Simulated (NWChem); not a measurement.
System: C$_{3}$H$_{7}$N; SMILES C=CCN

```xyz
11

C      0.0311     1.8481    -0.2441
C      0.2782     0.6886     0.3664
C     -0.5341    -0.5650     0.1868
N      0.3422    -1.6887    -0.1742
H     -0.8027     1.9638    -0.9344
H      0.6448     2.7289    -0.0744
H      1.1276     0.5936     1.0426
H     -1.0101    -0.8254     1.1433
H     -1.3522    -0.3701    -0.5300
H      0.7271    -1.5317    -1.1045
H     -0.2008    -2.5488    -0.2263
```
Atoms are numbered in this order, from 1.

Program: NWChem. Pople sets run with spherical d functions. Structure relaxed at the B3LYP/6-31G* (spherical d) level. GIAO values for the isolated, static molecule; σ is the absolute isotropic shielding, δ = σ(reference) − σ with the isolated reference molecule computed at the same levels (13C: tetramethylsilane, 1H: tetramethylsilane).

For level PBE0/pcSseg-1:

```
Quantity     Value
-----------  -----
δ C1 (ppm)   122.5
δ H5 (ppm)    5.38
δ H6 (ppm)    5.25
δ H7 (ppm)    6.33
δ H10 (ppm)   0.08
```

Problem. What are these values for level B3LYP/6-31G*?

Solution. The δ C1 (ppm) is 109.6. The δ H5 (ppm) comes out as 5.04 and the δ H6 (ppm) is 4.90. The δ H7 (ppm) is 6.18 and the δ H10 (ppm) is -0.10.
